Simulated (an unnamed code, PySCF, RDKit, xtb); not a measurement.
# Solving ZnBSiCl, step by step, part 2 of 2

Only the formula ZnBSiCl is given. Aim: find the structure of lowest free energy at 600 K, then its properties.

xtb, the unnamed code and PySCF; isolated molecules. Earlier steps stand in the parts before.

**13. Frequencies after a tight-binding relaxation (GFN2-xTB)**

Input file start.xyz:

```xyz
4
c005
B     -0.256490     0.301077    -0.091628
Cl    -1.609341     1.067025    -0.851525
Si     0.848820    -0.919374     0.812416
Zn     1.778289     1.034271     0.153797
```

Command:

```sh
$ xtb start.xyz --gfn 2 --ohess tight
```

Output, shortened:

```text
* xtb version 6.7.1
[...]
          :  # basis functions                  28          :
[...]
          :  # electrons                        16          :
[...]
          :  Hamiltonian                  GFN2-xTB          :
[...]
          :  net charge                          0          :
          :  unpaired electrons                  0          :
[...]
   *** convergence criteria satisfied after 19 iterations ***
[...]
   *** GEOMETRY OPTIMIZATION CONVERGED AFTER 9 ITERATIONS ***
[...]
   *** convergence criteria satisfied after 3 iterations ***
[...]
         ::                     SUMMARY                     ::
         :::::::::::::::::::::::::::::::::::::::::::::::::::::
         :: total energy              -7.975685843383 Eh    ::
         :: gradient norm              0.000157725801 Eh/a0 ::
         :: HOMO-LUMO gap              1.431796693033 eV    ::
         ::.................................................::
         :: SCC energy                -8.006966511403 Eh    ::
         :: -> isotropic ES            0.032690726956 Eh    ::
         :: -> anisotropic ES         -0.003508882775 Eh    ::
         :: -> anisotropic XC         -0.009675057972 Eh    ::
         :: -> dispersion             -0.003073913103 Eh    ::
         :: repulsion energy           0.031280668020 Eh    ::
         :: add. restraining           0.000000000000 Eh    ::
         :: total charge               0.000000000000 e     ::
         :::::::::::::::::::::::::::::::::::::::::::::::::::::
[...]
         8        2.0000           -0.2766920              -7.5292 (HOMO)
         9                         -0.2240745              -6.0974 (LUMO)
[...]
     #   Z          covCN         q      C6AA      α(0)
     1   5 B        2.581     0.135    20.082     7.636
     2  17 Cl       0.835    -0.301   108.723    15.951
     3  14 Si       1.864     0.079   199.959    30.051
     4  30 Zn       1.724     0.087   124.436    21.791
[...]
molecular dipole:
                 x           y           z       tot (Debye)
 q only:        1.181      -0.560       0.612
   full:        0.551       0.247       0.043       1.539
molecular quadrupole (traceless):
[...]
          | TOTAL ENERGY               -7.975685843382 Eh   |
          | TOTAL ENTHALPY             -7.964028239852 Eh   |
          | TOTAL FREE ENERGY          -8.002363277829 Eh   |
          | GRADIENT NORM               0.000157827834 Eh/α |
[...]
```

**14. Electronic excitations (TD-B3LYP/def2-SVPD)**

An in-house driver calls PySCF's response routines at TD-B3LYP/def2-SVPD; it has no typed input.

Output:

```text
coarse grid: 25352 points
cycle   1  E = -2553.3897872745  dE =  1.550e-01  |g| = 6.054e-01  |ddm| = 2.949e+00
cycle   2  E = -2553.0309382971  dE =  3.588e-01  |g| = 1.213e+00  |ddm| = 2.854e+00
cycle   3  E = -2553.4566933997  dE = -4.258e-01  |g| = 1.841e-01  |ddm| = 2.126e+00
cycle   4  E = -2553.4705249823  dE = -1.383e-02  |g| = 7.124e-02  |ddm| = 4.396e-01
cycle   5  E = -2553.4723919965  dE = -1.867e-03  |g| = 3.530e-02  |ddm| = 1.404e-01
cycle   6  E = -2553.4728701711  dE = -4.782e-04  |g| = 6.043e-03  |ddm| = 5.518e-02
cycle   7  E = -2553.4728853185  dE = -1.515e-05  |g| = 1.747e-03  |ddm| = 1.410e-02
cycle   8  E = -2553.4728862035  dE = -8.849e-07  |g| = 4.389e-04  |ddm| = 2.890e-03
final grid: 47920 points
cycle   9  E = -2553.4728459033  dE =  2.062e-07  |g| = 8.408e-04  |ddm| = 2.323e-03
cycle  10  E = -2553.4728446518  dE =  1.252e-06  |g| = 1.945e-03  |ddm| = 4.900e-03
cycle  11  E = -2553.4728462181  dE = -1.566e-06  |g| = 1.803e-04  |ddm| = 3.314e-03
cycle  12  E = -2553.4728462266  dE = -8.428e-09  |g| = 1.335e-05  |ddm| = 2.341e-04
cycle  13  E = -2553.4728462266  dE = -3.820e-11  |g| = 7.615e-06  |ddm| = 3.786e-05
converged SCF energy = -2553.4728462266

Static polarisability (au): isotropic 103.243, principal 77.206 110.534 121.988

Singlet excitations
state   eV       nm        f      main configurations
  1   1.0263   1208.1   0.00332   H->L 1.00
  2   1.7926    691.6   0.00042   H->L+1 1.00
  3   3.1436    394.4   0.00968   H-1->L 0.84, H-2->L 0.13
  4   3.7502    330.6   0.02319   H-2->L 0.51, H->L+3 0.29, H->L+2 0.14
  5   3.8743    320.0   0.00424   H-1->L+1 0.75, H->L+2 0.11
  6   4.0736    304.4   0.00827   H-2->L+1 0.36, H->L+2 0.34, H->L+3 0.28
  7   4.9432    250.8   0.03282   H->L+4 0.96
  8   5.2067    238.1   0.54821   H-2->L 0.22, H->L+2 0.19, H-1->L+1 0.18

Triplet excitations (Tamm-Dancoff, eV): 0.7336 1.4856 2.3198
```

The roots found:

| excited state | energy (eV) | strength |
| --- | --- | --- |
| 1 | 1.026 | 0.0033 |
| 2 | 1.793 | 0.0004 |
| 3 | 3.144 | 0.0097 |
| 4 | 3.750 | 0.0232 |
| 5 | 3.874 | 0.0042 |
| 6 | 4.074 | 0.0083 |
| 7 | 4.943 | 0.0328 |
| 8 | 5.207 | 0.5482 |

**15. NMR shieldings (GIAO PBE0/pcSseg-1)**

An in-house driver calls PySCF's response routines at GIAO PBE0/pcSseg-1; it has no typed input.

Output:

```text
coarse grid: 25352 points
cycle   1  E = -2552.9877461475  dE =  1.590e-01  |g| = 1.017e+00  |ddm| = 2.402e+00
cycle   2  E = -2552.5964779838  dE =  3.913e-01  |g| = 2.010e+00  |ddm| = 2.147e+00
cycle   3  E = -2553.0960089057  dE = -4.995e-01  |g| = 1.196e-01  |ddm| = 1.600e+00
cycle   4  E = -2553.0949206782  dE =  1.088e-03  |g| = 1.296e-01  |ddm| = 4.110e-01
cycle   5  E = -2553.1019956792  dE = -7.075e-03  |g| = 2.419e-02  |ddm| = 2.224e-01
cycle   6  E = -2553.1021628924  dE = -1.672e-04  |g| = 9.017e-03  |ddm| = 3.696e-02
cycle   7  E = -2553.1021911509  dE = -2.826e-05  |g| = 2.085e-03  |ddm| = 1.498e-02
cycle   8  E = -2553.1021922436  dE = -1.093e-06  |g| = 3.748e-04  |ddm| = 2.967e-03
final grid: 47920 points
cycle   9  E = -2553.1021748280  dE =  6.768e-09  |g| = 7.129e-04  |ddm| = 6.119e-04
cycle  10  E = -2553.1021746654  dE =  1.625e-07  |g| = 1.486e-03  |ddm| = 1.174e-03
cycle  11  E = -2553.1021748728  dE = -2.074e-07  |g| = 4.536e-05  |ddm| = 8.569e-04
cycle  12  E = -2553.1021748732  dE = -4.416e-10  |g| = 2.208e-05  |ddm| = 9.852e-05
converged SCF energy = -2553.1021748732

GIAO shielding tensors (ppm)
atom      isotropic    diamagn.    paramagn.     s11        s22        s33       span
  0 B       16.090     201.796    -185.706    -55.580    -32.589    136.438    192.018
  1 Cl     703.774    1148.611    -444.836    429.167    705.763    976.392    547.224
  2 Si     394.313     879.521    -485.208     -6.517    510.730    678.726    685.242
  3 Zn    2516.719    2525.002      -8.283   2233.772   2386.598   2929.787    696.015
```

Isotropic shieldings, averaged over atoms that the bond graph makes equivalent (absolute, not shifts):

| atoms | shielding (ppm) |
| --- | --- |
| B1 | 16.1 |
| Cl2 | 703.8 |
| Si3 | 394.3 |
| Zn4 | 2516.7 |

**16. The cation at the same geometry (PBE0/def2-TZVPD)**

Input file input.yaml:

```yaml
crystal:
  periodic: [false, false, false]
  atoms:
    - {symbol: B, position_ang: [-0.256490, 0.301077, -0.091628]}
    - {symbol: Cl, position_ang: [-1.609341, 1.067025, -0.851525]}
    - {symbol: Si, position_ang: [0.848820, -0.919374, 0.812416]}
    - {symbol: Zn, position_ang: [1.778289, 1.034271, 0.153797]}
basis:
  gaussian: {orbitals: def2-TZVPD}
total_charge: 1
magnetization: {spin_polarized: true, initial_magnetization: 1}
hamiltonian: {xc: {name: PBE0}}
```

Command:

```sh
$ dft run input.yaml --threads 1 --pin off --max-ram 2610MiB --events-out events.jsonl --progress --plain --runs-dir runs
```

Output:

```text
Warning: RAYON_NUM_THREADS=1 ignored (pool sized by the plan → 1); use --threads N
Functional definition: PBE0
  name "PBE0"
  parameter a = 0.25
  parameter kappa = 0.804
  parameter beta = 0.06672455060314922
  exchange = (1 - a)*pbe_x(kappa = kappa, mu = beta*pi^2/3) + a*exact_x
  correlation = pbe_c(beta = beta)
1306 factors; their error is unknown
mean field evaluation 1: about -69461.6103 eV, gradient 4.8e1 eV
mean field evaluation 2: about -69369.6583 eV, gradient 1.2e2 eV
mean field evaluation 4: about -69472.7113 eV, gradient 9.1e0 eV
mean field evaluation 8: about -69473.0824 eV, gradient 2.4e-1 eV
mean field evaluation 16: about -69473.2172 eV, gradient 7.5e-4 eV
mean field -69473.21719640 eV, -2553.0936413299 hartree, gradient 2.4e-5 eV, S^2 0.755179; 0 other end points of the search recorded, 0 dependent functions left out
reference -69473.21723512 eV, -2553.0936427528 hartree; 33, 32 occupied and 144, 145 virtual orbitals, 1306 factors
Total energy: -69473.21723512 eV, -2553.0936427528 hartree
```

Run time: 48 s. Hardware: 1 thread of AMD EPYC (Zen 3), shared host; peak memory 0.6 GiB.

Difference from the parent: 7.34 eV.

**17. The anion at the same geometry (PBE0/def2-TZVPD)**

Edit input.yaml of step 16 so:

```diff
@@ -9,4 +9,5 @@
   gaussian: {orbitals: def2-TZVPD}
-total_charge: 1
+total_charge: -1
 magnetization: {spin_polarized: true, initial_magnetization: 1}
-hamiltonian: {xc: {name: PBE0}}
+hamiltonian: {xc: pbe0}
+scf: {lower_state_search: off}
```

Command:

```sh
$ dft run input.yaml --threads 1 --pin off --max-ram 2610MiB --events-out events.jsonl --progress --plain --runs-dir runs
```

Output, shortened:

```text
Warning: RAYON_NUM_THREADS=1 ignored (pool sized by the plan → 1); use --threads N
Functional definition: PBE0
  name "PBE0"
[...]
1306 factors; their error is unknown
[...]
mean field -69482.16164437 eV, -2553.4223437301 hartree, gradient 2.4e-6 eV, S^2 0.756643; 0 other end points of the search recorded, 0 dependent functions left out
reference -69482.16168097 eV, -2553.4223450749 hartree; 34, 33 occupied and 143, 144 virtual orbitals, 1306 factors
Total energy: -69482.16168097 eV, -2553.4223450749 hartree
Checks for a lower state left out: stability, starts, cluster_reference, orbital_swaps, neighbouring_geometries, increment
```

It took 29 s on 1 thread of AMD EPYC (Zen 3), shared host; peak memory 0.52 GiB.

Parent less the species with the added electron: 1.61 eV.

**18. The triplet at the same geometry (PBE0/def2-TZVPD)**

Edit input.yaml of step 17 so:

```diff
@@ -8,6 +8,8 @@
 basis:
-  gaussian: {orbitals: def2-TZVPD}
-total_charge: -1
-magnetization: {spin_polarized: true, initial_magnetization: 1}
-hamiltonian: {xc: pbe0}
-scf: {lower_state_search: off}
+  gaussian:
+    orbitals: def2-TZVPD
+magnetization:
+  spin_polarized: true
+  initial_magnetization: 2
+hamiltonian:
+  xc: {name: PBE0}
```

Command:

```sh
$ dft run input.yaml --threads 1 --pin off --max-ram 2610MiB --events-out events.jsonl --progress --plain --runs-dir runs
```

Output:

```text
Warning: RAYON_NUM_THREADS=1 ignored (pool sized by the plan → 1); use --threads N
Functional definition: PBE0
  name "PBE0"
  parameter a = 0.25
  parameter kappa = 0.804
  parameter beta = 0.06672455060314922
  exchange = (1 - a)*pbe_x(kappa = kappa, mu = beta*pi^2/3) + a*exact_x
  correlation = pbe_c(beta = beta)
1306 factors; their error is unknown
mean field evaluation 1: about -69473.4736 eV, gradient 3.6e1 eV
mean field evaluation 2: about -69455.2389 eV, gradient 7.4e1 eV
mean field evaluation 4: about -69479.1544 eV, gradient 5.9e0 eV
mean field evaluation 8: about -69479.6202 eV, gradient 5.6e-1 eV
mean field evaluation 16: about -69479.7902 eV, gradient 5.2e-2 eV
mean field evaluation 32: about -69479.1718 eV, gradient 4.9e0 eV
mean field -69479.79020941 eV, -2553.3351951025 hartree, gradient 2.3e-5 eV, S^2 2.010720; 2 other end points of the search recorded, 0 dependent functions left out
reference -69479.79024980 eV, -2553.3351965869 hartree; 34, 32 occupied and 143, 145 virtual orbitals, 1306 factors
Total energy: -69479.79024980 eV, -2553.3351965869 hartree
```

Wall time 69 s (1 thread of AMD EPYC (Zen 3), shared host); peak memory 0.6 GiB.

It lies 0.76 eV above the singlet.

**19. Stability of the closed-shell solution (PBE0/def2-SVP)**

Input file input.py:

```python
# Cl[B]1[Si][Zn]1
from pyscf import gto, dft

mol = gto.Mole()
mol.atom = [
    ('B', (-0.256490, 0.301077, -0.091628)),
    ('Cl', (-1.609341, 1.067025, -0.851525)),
    ('Si', (0.848820, -0.919374, 0.812416)),
    ('Zn', (1.778289, 1.034271, 0.153797)),
]
mol.max_memory = 1860
mol.basis = 'def2-svp'
mol.verbose = 3
mol.build()

mf = dft.RKS(mol, xc='pbe0')
mf = mf.density_fit(auxbasis='def2-universal-jkfit')
mf.max_cycle = 100
mf.grids.level = 3
mf.kernel()
if not mf.converged:
    mf = mf.newton().run(mf.mo_coeff, mf.mo_occ)

energy = mf.e_tot
print('E(%s) = %.9f' % ('PBE0', energy))
mo_i, mo_e, stable_i, stable_e = mf.stability(internal=True, external=True, return_status=True)
print('stable: internal', stable_i, 'external', stable_e)
```

Command:

```sh
$ OMP_NUM_THREADS=1 python input.py
```

Output:

```text
converged SCF energy = -2552.82275049182
E(PBE0) = -2552.822750492
<class 'pyscf.df.df_jk.DFRKS'> wavefunction is stable in the internal stability analysis
<class 'pyscf.df.df_jk.DFRKS'> wavefunction is stable in the real -> complex stability analysis
<class 'pyscf.df.df_jk.DFRKS'> wavefunction is stable in the RHF/RKS -> UHF/UKS stability analysis
stable: internal True external True
```

**20. Outcome**

The summary covers parts 1 to 2.

```
                                               quantity                                                                    value
                                 lowest structure found                                             Cl[B]1[Si][Zn]1, singlet, Cs
                                          next finalist                     [Cl][B][Si][Zn] ‡, triplet, 7.8 kcal/mol higher in G
              share at equilibrium, among the finalists                                                                   99.9 %
                                                 funnel  23 starts, 7 minima at GFN2-xTB, 10 screening runs, 3 relaxed, 2 ranked
harmonic wavenumbers, lowest and highest (B3LYP/6-31G*)                                                        124 and 1083 cm⁻¹
                    rotational constants, same geometry                                            0.1675, 0.05537, 0.04161 cm⁻¹
                        dipole moment (PBE0/def2-TZVPD)                                                                   2.82 D
                          HOMO energy (PBE0/def2-TZVPD)                                                                 -5.58 eV
                          LUMO energy (PBE0/def2-TZVPD)                                                                 -3.16 eV
                        HOMO–LUMO gap (PBE0/def2-TZVPD)                                                                  2.43 eV
                 lowest excitation (TD-B3LYP/def2-SVPD)                                                      1.03 eV (f = 0.003)
           strongest of the states computed, same level                                                      5.21 eV (f = 0.548)
    lowest triplet excitation, same level, Tamm-Dancoff                                                                  0.73 eV
                             vertical ionisation energy                                                                  7.34 eV
                             vertical electron affinity                                                                  1.61 eV
                          vertical triplet less singlet                                                                 +0.76 eV
```

What this shows: `Cl[B]1[Si][Zn]1` comes out lowest. The margin of 7.8 kcal/mol over the next finalist is beyond the usual error of the last level; it says nothing of structures that weren't ranked. B3LYP/6-31G* and MP2/def2-TZVP already put its bonding pattern lowest among the structures in one piece; HF/def2-TZVP favours the triplet [Cl][B][Si][Zn] ‡. The search is not exhaustive (a finite list of starts, one conformer a finalist), so a lower isomer can't be ruled out.

‡ marks the bonded skeleton alone, with all bonds drawn single: no Lewis structure was assigned that passes a check against the bond lengths.
